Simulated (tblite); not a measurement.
**GFN2-xTB run of CH3AlBFO (SMILES [F][Al]1[BH]O[CH2]1)**

Aim: the vertical ionisation energy of CH3AlBFO at GFN2-xTB, from 2 runs. 

The results are computed with tblite 0.8.0.

38 further runs of the same task are left out: 38 set aside as unsound or not needed.

## Step 1: The structure to begin with

CH3AlBFO has 8 atoms, charge 0, and is taken as a singlet. SMILES: `[F][Al]1[BH]O[CH2]1`. The shape comes from GFN2-xTB, which is rough for such elements, and wasn't checked as a minimum.

Bond lengths: F1–Al2 1.657 Å, Al2–B3 2.086 Å, B3–O4 1.307 Å, Al2–C5 2.070 Å, O4–C5 1.437 Å, B3–H6 1.169 Å, C5–H7 1.099 Å, C5–H8 1.099 Å. Some angles: F1–Al2–B3 158.3°, F1–Al2–C5 131.8°, B3–Al2–C5 69.9°, Al2–B3–O4 86.2°, B3–O4–C5 120.2°, Al2–C5–O4 83.7°, Al2–B3–H6 153.6°, O4–B3–H6 120.1°, Al2–C5–H7 124.3°, Al2–C5–H8 123.3°.

## Step 2: Energy and forces at GFN2-xTB

File calc.py:

```python
import json
import numpy as np
from tblite.interface import Calculator

symbols = ["F", "Al", "B", "O", "C", "H", "H", "H"]
numbers = np.array([9, 13, 5, 8, 6, 1, 1, 1])
positions = np.array([  # bohr
    [-3.927437, -1.412041, 3.657829],
    [-1.460588, -0.408502, 2.011689],
    [2.031115, 1.277039, 1.305253],
    [1.656061, 0.683552, -1.063179],
    [-0.609890, -0.619471, -1.801268],
    [3.875280, 2.334889, 1.905260],
    [-1.532284, 0.521375, -3.270832],
    [-0.032258, -2.376841, -2.744752],
])

calculator = Calculator("GFN2-xTB", numbers, positions, charge=0, uhf=0)
calculator.set("accuracy", 0.1)
calculator.add("spin-polarization", 1.0)
wfn = calculator.singlepoint()

print(f"Total energy: {wfn.get('energy') * 627.5095:.8f} kcal/mol")
eps = np.atleast_2d(wfn.get("orbital-energies")) * 27.211386
occ = np.atleast_2d(wfn.get("orbital-occupations"))
filled = occ.sum(axis=0) if eps.shape[0] == 1 else occ[0]
homo = np.nonzero(filled > 0.5)[0].max()
print(f"HOMO {eps[0, homo]:.4f} eV")
if homo + 1 < eps.shape[1]:
    print(f"LUMO {eps[0, homo + 1]:.4f} eV, gap {eps[0, homo + 1] - eps[0, homo]:.4f} eV")
mu = wfn.get("dipole") * 2.541746
print(f"Dipole moment: {np.linalg.norm(mu):.4f} D, components " + " ".join(f"{c:.4f}" for c in mu))
q = wfn.get("charges")
g = wfn.get("gradient")
print("atom     charge      dE/dx        dE/dy        dE/dz   (Eh/bohr)")
for i, s in enumerate(symbols):
    print(f"{s:<2}{i + 1:<3} {q[i]:9.4f} {g[i, 0]:12.7f} {g[i, 1]:12.7f} {g[i, 2]:12.7f}")
print(f"gradient norm {np.linalg.norm(g):.6f} Eh/bohr")
out = {k: np.asarray(wfn.get(k)).tolist() for k in ("energy", "gradient", "charges", "dipole", "orbital-energies", "orbital-occupations")}
out.update(symbols=symbols, positions=(positions * 0.529177210903).tolist())
json.dump(out, open("results.json", "w"))
```

Launch:

```
$ python calc.py
```

Output:

```text
------------------------------------------------------------
  cycle        total energy    energy error   density error
------------------------------------------------------------
      1     -14.65888637627  -1.4753161E+01   3.8224424E-01
      2     -14.81618621331  -1.5729984E-01   2.4043051E-01
      3     -14.79173196372   2.4454250E-02   1.3195347E-01
      4     -14.81624567736  -2.4513714E-02   6.0023295E-02
      5     -14.84199120505  -2.5745528E-02   1.9524318E-02
      6     -14.84461693493  -2.6257299E-03   1.3363150E-02
      7     -14.84458755681   2.9378116E-05   8.2233665E-03
      8     -14.84463051484  -4.2958029E-05   3.3688710E-03
      9     -14.84466617284  -3.5658002E-05   1.1047848E-03
     10     -14.84466788058  -1.7077345E-06   1.7702386E-04
     11     -14.84466718316   6.9741918E-07   4.8555428E-04
     12     -14.84466808015  -8.9698923E-07   3.7408144E-05
     13     -14.84466808162  -1.4686830E-09   1.9003778E-05
     14     -14.84466808310  -1.4815811E-09   7.3082224E-06
     15     -14.84466808311  -1.0807355E-11   4.1259463E-06
     16     -14.84466808316  -4.9983129E-11   4.5329504E-07
------------------------------------------------------------

 total:                                   0.020 sec
Total energy: -9315.17024653 kcal/mol
HOMO -10.0464 eV
LUMO -6.5933 eV, gap 3.4531 eV
Dipole moment: 1.7460 D, components 1.3667 0.5381 -0.9441
atom     charge      dE/dx        dE/dy        dE/dz   (Eh/bohr)
F 1     -0.2748   -0.0002872   -0.0001100    0.0002631
Al2      0.3667    0.0002866    0.0000633   -0.0001464
B 3      0.2465   -0.0000091   -0.0001379   -0.0000830
O 4     -0.2762   -0.0000058   -0.0000212   -0.0000724
C 5     -0.0769   -0.0000748    0.0000031   -0.0001089
H 6     -0.0677   -0.0000303    0.0000418    0.0000389
H 7      0.0414    0.0000707    0.0000083   -0.0000817
H 8      0.0410    0.0000499    0.0001525    0.0001904
gradient norm 0.000631 Eh/bohr
```

Wall time 0.31 s (1 thread of Intel Xeon at 2.50GHz (Skylake/Cascade Lake), shared host).

## Step 3: The doublet cation, same level

File xtb_job.py:

```python
import json
import numpy as np
from tblite.interface import Calculator

symbols = ["F", "Al", "B", "O", "C", "H", "H", "H"]
numbers = np.array([9, 13, 5, 8, 6, 1, 1, 1])
positions = np.array([  # bohr
    [-3.927437, -1.412041, 3.657829],
    [-1.460588, -0.408502, 2.011689],
    [2.031115, 1.277039, 1.305253],
    [1.656061, 0.683552, -1.063179],
    [-0.609890, -0.619471, -1.801268],
    [3.875280, 2.334889, 1.905260],
    [-1.532284, 0.521375, -3.270832],
    [-0.032258, -2.376841, -2.744752],
])

calculator = Calculator("GFN2-xTB", numbers, positions, charge=1, uhf=1)
calculator.set("verbosity", 0)
calculator.set("accuracy", 0.1)
calculator.add("spin-polarization", 1.0)
res = calculator.singlepoint()

print(f"Total energy: {res.get('energy') * 27.211386:.8f} eV")
eps = np.atleast_2d(res.get("orbital-energies")) * 27.211386
occ = np.atleast_2d(res.get("orbital-occupations"))
filled = occ.sum(axis=0) if eps.shape[0] == 1 else occ[0]
homo = np.nonzero(filled > 0.5)[0].max()
print(f"HOMO {eps[0, homo]:.4f} eV")
if homo + 1 < eps.shape[1]:
    print(f"LUMO {eps[0, homo + 1]:.4f} eV, gap {eps[0, homo + 1] - eps[0, homo]:.4f} eV")
mu = res.get("dipole") * 2.541746
print(f"|mu|: {np.linalg.norm(mu):.4f} D, components " + " ".join(f"{c:.4f}" for c in mu))
q = res.get("charges")
g = res.get("gradient")
print("atom     charge      dE/dx        dE/dy        dE/dz   (Eh/bohr)")
for i, s in enumerate(symbols):
    print(f"{s:<2}{i + 1:<3} {q[i]:9.4f} {g[i, 0]:12.7f} {g[i, 1]:12.7f} {g[i, 2]:12.7f}")
print(f"gradient norm {np.linalg.norm(g):.6f} Eh/bohr")
out = {k: np.asarray(res.get(k)).tolist() for k in ("energy", "gradient", "charges", "dipole", "orbital-energies", "orbital-occupations")}
out.update(symbols=symbols, positions=(positions * 0.529177210903).tolist())
json.dump(out, open("results.json", "w"))
```

Launch:

```
$ python xtb_job.py
```

Output:

```text
Total energy: -390.54475894 eV
HOMO -17.0762 eV
LUMO -13.7172 eV, gap 3.3590 eV
|mu|: 1.7955 D, components 1.4670 0.8591 0.5777
atom     charge      dE/dx        dE/dy        dE/dz   (Eh/bohr)
F 1     -0.1749   -0.0165090   -0.0074522    0.0068235
Al2      0.5782    0.0392235    0.0181621   -0.0127678
B 3      0.3191   -0.0112482    0.0003830    0.0372895
O 4     -0.1509   -0.0123686   -0.0089012   -0.0153499
C 5     -0.0320   -0.0091886   -0.0042185    0.0019434
H 6      0.1213    0.0030751    0.0002225   -0.0079312
H 7      0.1700    0.0050646   -0.0021266   -0.0046036
H 8      0.1694    0.0019512    0.0039310   -0.0054039
gradient norm 0.068332 Eh/bohr
```

Wall time 0.38 s (1 thread of Intel Xeon at 2.50GHz (Skylake/Cascade Lake), shared host).

## Step 4: Results

Level: GFN2-xTB.

```
                                             quantity         value
                       singlet CH3AlBFO: total energy  -14.84467 Eh
                      singlet CH3AlBFO: dipole moment        1.75 D
                        singlet CH3AlBFO: HOMO energy     -10.05 eV
                        singlet CH3AlBFO: LUMO energy      -6.59 eV
                      singlet CH3AlBFO: HOMO–LUMO gap       3.45 eV
           singlet CH3AlBFO: largest force on an atom    0.021 eV/Å
                         doublet cation: total energy  -14.35226 Eh
doublet cation: HOMO energy (as the program lists it)     -17.08 eV
doublet cation: LUMO energy (as the program lists it)     -13.72 eV
             doublet cation: largest force on an atom    2.318 eV/Å
   vertical ionisation energy (to the doublet cation)     13.399 eV
```

**Reading.** The vertical ionisation energy comes to 13.40 eV (309 kcal/mol). xTB total energies overstate such differences by several eV unless an empirical shift is taken off; none is applied here.
